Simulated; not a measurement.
# LaOF: the cost of one run

Computed with an electronic-structure code through its Python package. Level of theory: DFT PBEsol, plane waves, PAW.

### 1 Starting point

The structure is trigonal, space group R-3m (No. 166). Conventional cell: a = 4.051 Å, b = 4.051 Å, c = 20.212 Å, α = 90.00°, β = 90.00°, γ = 120.00°. La (site symmetry 3m) is surrounded by 4 F at 2.42 to 2.43 Å and 4 O at 2.59 Å. O (site symmetry 3m) has 4 La at 2.59 Å as nearest neighbours. F (site symmetry 3m) is surrounded by 4 La at 2.42 to 2.43 Å.

The script holds or builds the structure itself.

### 2 The code

Contents of ecut_laof.py:

```python
"""Convergence of LaOF with the plane-wave cutoff."""

import dft as az
from ase import Atoms
import pandas as pd

KGRID = (6, 6, 6)

atoms = Atoms(
    ["La", "La", "O", "O", "F", "F"],
    scaled_positions=[
        [0.242, 0.242, 0.242],
        [0.758, 0.758, 0.758],
        [0.37, 0.37, 0.37],
        [0.63, 0.63, 0.63],
        [0.122, 0.122, 0.122],
        [0.878, 0.878, 0.878],
    ],
    cell=[
        [2.0255, 1.169423, 6.737333],
        [-2.0255, 1.169423, 6.737333],
        [0.0, -2.338846, 6.737333],
    ],
    pbc=True,
)
system = az.Crystal.from_ase(atoms)

model = (
    system.calculation()
    .kpoints(*KGRID)
    .occupations(az.OccupationsMethod.FIXED)
    .functional(az.Functional.PBESOL)
)

rows = []
for value in [300, 375, 450, 525, 600, 675]:
    summary = model.basis(value).run(threads=1, pin="off").report
    rows.append((value, summary["free_energy_ev"] / len(summary["lattice"]["sites"]), summary["n_iterations"], summary["n_pw"]))

table = pd.DataFrame(rows, columns=["cutoff (eV)", "F/atom (eV)", "iterations", "plane waves"])
print(table.round(5).to_string(index=False))

# the last row is the reference
for row in rows[:-1]:
    shift = 1000 * (row[1] - rows[-1][1])
    print(f"{row[0]}: {shift:+.2f} meV/atom" + ("  (within 2 meV)" if abs(shift) < 2 else ""))
```

### 3 The calls as engine input

The package turns the script's settings into the engine's input (first run):

```yaml
crystal:
  lattice:
    - [2.0255, 1.169423, 6.737333]
    - [-2.0255, 1.169423, 6.737333]
    - [0.0, -2.338846, 6.737333]
  atoms:
    - { symbol: La, position: [0.242, 0.24199999999999997, 0.242] }
    - { symbol: La, position: [0.758, 0.758, 0.758] }
    - { symbol: O, position: [0.37, 0.37, 0.37] }
    - { symbol: O, position: [0.63, 0.63, 0.63] }
    - { symbol: F, position: [0.122, 0.12200000000000001, 0.12200000000000001] }
    - { symbol: F, position: [0.8779999999999999, 0.878, 0.878] }
basis:
  ecutwfc: 300.0
kpoints:
  mp_grid:
    grid: [6, 6, 6]
hamiltonian:
  xc: pbesol
scf:
  occupations:
    method: fixed
```

### 4 Running it

Started as:

```
$ python ecut_laof.py
```

**Question.** How long does this script take on 1 thread of Arm Neoverse V1, shared host, and how much memory does it need?

About 41 s, with a peak of 0.58 GiB.
